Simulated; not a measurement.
# TaGe3: from a guess to a relaxed structure, part 2 of 2

Where does this trial cell of TaGe3 go when cell and atoms are let free?

DFT PBE, scalar-relativistic, plane waves, PAW. The steps go on from the part before.

## 4. Final relaxation

The end of the coarse run is made exact in the group found at a tolerance of 0.06 Å and reduced to its primitive cell.

Contents of input.yaml:

```yaml
crystal:
  lattice:
    - [-2.711783356, 2.711783356, 2.711783356]
    - [2.711783356, -2.711783356, 2.711783356]
    - [2.711783356, 2.711783356, -2.711783356]
  atoms:
    - { symbol: Ta, position: [0.0, 0.0, 0.0] }
    - { symbol: Ge, position: [0.0, 0.5, 0.5] }
    - { symbol: Ge, position: [0.5, 0.0, 0.5] }
    - { symbol: Ge, position: [0.5, 0.5, 0.0] }
basis:
  ecutwfc: 420
kpoints:
  mp_grid: { grid: [12, 12, 12] }
hamiltonian:
  xc: pbe
scf:
  occupations: { method: gaussian, width: 0.1 }
output:
  forces: true
  stress: true
  eigenvalues: true
relax:
  adjacent_minimum: "off"
  f_tol: 0.01
  max_steps: 80
  cell: { stress_tol: 0.05 }
```

Started as:

```
dft run input.yaml --threads 1 --pin off --max-ram 2560MiB --backend cpu --events-out ev --progress --plain --runs-dir out
```

The program printed, shortened:

```text
Warning: RAYON_NUM_THREADS=1 ignored (pool sized by the plan → 1); use --threads N
[...]
Pseudopotentials: kind: paw
Pseudopotential: Ta, paw, valence charge 13, recommended cutoff 420 eV (normal), Ta.paw
Pseudopotential: Ge, paw, valence charge 14, recommended cutoff 420 eV (normal), Ge.paw
Functional definition: PBE
[...]
Crystal: 4 atoms, lattice volume = 79.767 Å³
Basis set: ecut = 420 eV, 1553 PW (Γ), exchange–correlation on 64×64×64 points (8 copies of the dense FFT grid, shifted against one another)
Bands: 33, of which v1, the nominal top of the filled ones, is band 28 counted from 1 (27 counted from 0)
Symmetry: 48 space group operations
Space group: Im-3m (ITA 229), of the structure as read, at distance tolerance 4.3e-5 Å
k-points: 72 of 1728
[...]
SCF iter   1: F=—  HF=-22815.175996 eV  |F-HF|=—  |Δ(HF+E_count)|=         —  Δρ=6.99e-3  dr2=5.77e-2  ethr=1.77e-3  ⟨swp⟩=5.7  Hψ=10132  notcnv=0
[...]
  atom   4  Ge     0.00000000     0.00000000     0.00000000
[...]
--- Stress (GPa, compression-positive) ---
       -0.000732       0.000000       0.000000
       -0.000000      -0.000732       0.000000
        0.000000       0.000000      -0.000732
  P = ⅓ Tr σ = -0.0007 GPa (-0.007 kbar)
--- Band table (eV; the first three rows and the last of 72) ---
[...]
--- Relaxed structure (3 steps of the walk, 3 accepted, 1 SCFs on fresh bases) ---
  F+E_penalty+E_count = -22815.16753927 eV   max|allowed force component| = 1.672e-29 eV/Å   (the final SCF, on the basis selected at the relaxed cell)
  cell:  # Å, volume = 79.9643 Å³
    - [-2.714014218219053, 2.714014218219053, 2.714014218219053]
    - [2.714014218219053, -2.714014218219053, 2.714014218219053]
    - [2.714014218219053, 2.714014218219053, -2.714014218219053]
  atoms:
    - { symbol: Ta, position: [8.669529949625188e-38, -3.525608847328558e-37, -2.77424958561398e-37] }
    - { symbol: Ge, position: [4.830743791559521e-35, 0.5, 0.5] }
    - { symbol: Ge, position: [0.5, 4.462673887061547e-35, 0.5] }
    - { symbol: Ge, position: [0.5, 0.5, 1.3060001516674379e-35] }
```

Wall time 20 s (1 thread of Intel Xeon 6975P-C (Granite Rapids), shared host); peak memory 0.52 GiB.

Relaxation path:

| step | energy from step 1 (eV/cell) | largest force component (eV/Å) | pressure (GPa) | volume (Å³) |
| --- | --- | --- | --- | --- |
| 1 | 0.0000 | 0.0000 | 0.24 | 79.77 |
| 2 | 0.0000 | 0.0000 | -0.21 | 80.13 |
| 3 | -0.0001 | 0.0000 | 0.00 | 79.96 |
| 4 | -0.0001 | 0.0000 | 0.00 | 79.96 |

Step 1 is the start. Step 4 repeats the geometry before it on a plane-wave basis chosen anew for that cell, so its energy need not be comparable with the rows above.

Lengths and angles in the start's conventional setting:

|  | before | after | change |
| --- | --- | --- | --- |
| a (Å) | 5.424 | 5.428 | +0.1 % |
| b (Å) | 5.424 | 5.428 | +0.1 % |
| c (Å) | 5.424 | 5.428 | +0.1 % |
| volume (Å³/atom) | 19.94 | 19.99 | +0.2 % |
| shortest distance (Å) | 2.712 | 2.714 | +0.1 % |
| space group (0.01 Å) | Im-3m | Im-3m | same |

Forces and stress were held to the start's 48 operations: a distortion of lower symmetry was not tested.

## 5. Summary of results

This closing draws on all 2 parts. Changes of volume or cell count from the first structure of part 1.

| quantity | value |
| --- | --- |
| symmetry at the end (tolerance 0.05 Å) | space group Im-3m (No. 229) |
| conventional cell | a = 5.428 Å, b = 5.428 Å, c = 5.428 Å, α = 90.00°, β = 90.00°, γ = 90.00° |
| volume | 19.99 Å³/atom |
| energy over the elements | +0.51 eV/atom |
| gap on the mesh | none (metal) |

In words: The space group Im-3m (No. 229) is kept, and the volume per atom shrinks by 8.3 % from the first guess. With a positive formation energy it can't be a ground state. No finished test with a distortion of lower symmetry is shown, so the end may be a saddle point. The runs treat Ta without spin-orbit coupling.
